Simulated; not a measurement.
# Hg3Os: a trial structure relaxed

Where does Hg3Os go from the start given, Ni3Sn (D0_19) type (P6_3/mmc, No. 194)?

Computed with an electronic-structure code (DFT PBE, scalar-relativistic, plane waves, PAW, unless a step's input says otherwise).

1 further run of the same task is left out (it didn't finish).

## 1. The structure to begin with

It takes space group P6_3/mmc (No. 194, hexagonal). Conventional cell: a = 6.369 Å, b = 6.369 Å, c = 5.112 Å, α = 90.00°, β = 90.00°, γ = 120.00°. Hg (site symmetry mm2) is surrounded by 4 Os at 3.15 to 3.18 Å and 8 Hg at 3.15 to 3.19 Å. Os (site symmetry -6m2) is surrounded by 12 Hg at 3.15 to 3.18 Å.

Coordinates:

```xyz
8
Lattice="6.3691 0.0000 0.0000 -3.1846 5.5158 0.0000 0.0000 0.0000 5.1122" Properties=species:S:1:pos:R:3 pbc="T T T"
Hg    3.1846    3.6735    1.2780
Hg   -1.5891    4.5947    3.8341
Hg    1.5955    0.9211    1.2780
Hg    0.0000    1.8423    3.8341
Hg    4.7736    0.9211    1.2780
Hg    1.5891    4.5947    3.8341
Os    0.0000    3.6772    1.2780
Os    3.1846    1.8386    3.8341
```

This is candidate A: Ni3Sn (D0_19) type (P6_3/mmc, No. 194).

## 2. A first look at the start (candidate A)

input.yaml reads:

```yaml
crystal:
  lattice:
    - [6.3691016036, 0.0, 0.0]
    - [-3.1845508018, 5.515803788, 0.0]
    - [0.0, 0.0, 5.1121867403]
  atoms:
    - { symbol: Hg, position: [0.833, 0.666, 0.25] }
    - { symbol: Hg, position: [0.167, 0.833, 0.75] }
    - { symbol: Hg, position: [0.334, 0.167, 0.25] }
    - { symbol: Hg, position: [0.167, 0.334, 0.75] }
    - { symbol: Hg, position: [0.833, 0.167, 0.25] }
    - { symbol: Hg, position: [0.666, 0.833, 0.75] }
    - { symbol: Os, position: [0.3333333333, 0.6666666667, 0.25] }
    - { symbol: Os, position: [0.6666666667, 0.3333333333, 0.75] }
basis:
  ecutwfc: 420
kpoints:
  mp_grid: { grid: [3, 3, 4] }
hamiltonian:
  xc: pbe
scf:
  occupations: { method: gaussian, width: 0.1 }
  lower_state_search: "off"
output:
  forces: true
  stress: true
  eigenvalues: true
```

Launch:

```bash
> dft run input.yaml --threads 1 --pin off --max-ram 2560MiB --backend cpu --events-out ev --progress --plain --runs-dir out
```

What it wrote (excerpt; [...] marks lines left out):

```text
Warning: RAYON_NUM_THREADS=1 ignored (pool sized by the plan → 1); use --threads N
[...]
Pseudopotentials: kind: paw
Pseudopotential: Hg, paw, valence charge 20, recommended cutoff 420 eV (normal), Hg.paw
Pseudopotential: Os, paw, valence charge 16, recommended cutoff 420 eV (normal), Os.paw
Functional definition: PBE
[...]
Crystal: 8 atoms, lattice volume = 179.595 Å³
Basis set: ecut = 420 eV, 3509 PW (Γ), exchange–correlation on 90×90×72 points (8 copies of the dense FFT grid, shifted against one another)
Bands: 92, of which v1, the nominal top of the filled ones, is band 76 counted from 1 (75 counted from 0)
Symmetry: 24 space group operations
Space group: P63/mmc (ITA 194), of the structure as read, at distance tolerance 5.6e-5 Å
[...]
Entropy (-TS):   -0.028620 eV (-3.577 meV/atom)
Fermi energy:    15.360436 eV
[...]
--- Forces (eV/Å), atoms counted from 1 ---
  atom   1  Hg    -0.00000000    -0.70202300     0.00000000
  atom   2  Hg     0.60796975    -0.35101150     0.00000000
  atom   3  Hg     0.60796975     0.35101150     0.00000000
  atom   4  Hg    -0.00000000     0.70202300     0.00000000
  atom   5  Hg    -0.60796975     0.35101150     0.00000000
  atom   6  Hg    -0.60796975    -0.35101150     0.00000000
  atom   7  Os     0.00000000    -0.00000000     0.00000000
  atom   8  Os     0.00000000     0.00000000     0.00000000
[...]
--- Stress (GPa, compression-positive) ---
      -11.814100       0.000000       0.000000
       -0.000000     -11.814100       0.000000
        0.000000       0.000000      -9.560855
  P = ⅓ Tr σ = -11.0630 GPa (-110.630 kbar)
--- Band table (eV; the first three rows and the last of 9) ---
[...]
```

Run time: 7.4 s. Hardware: 1 thread of Intel Xeon Platinum 8375C at 2.90GHz (Ice Lake), shared host; peak memory 0.53 GiB.

The probe gives pressure -11.1 GPa, largest force 0.70 eV/Å, gap on this mesh none (metal). Stress or forces are large, so a loose relaxation on a coarse mesh comes first.

(Continued in part 2 of 3.)
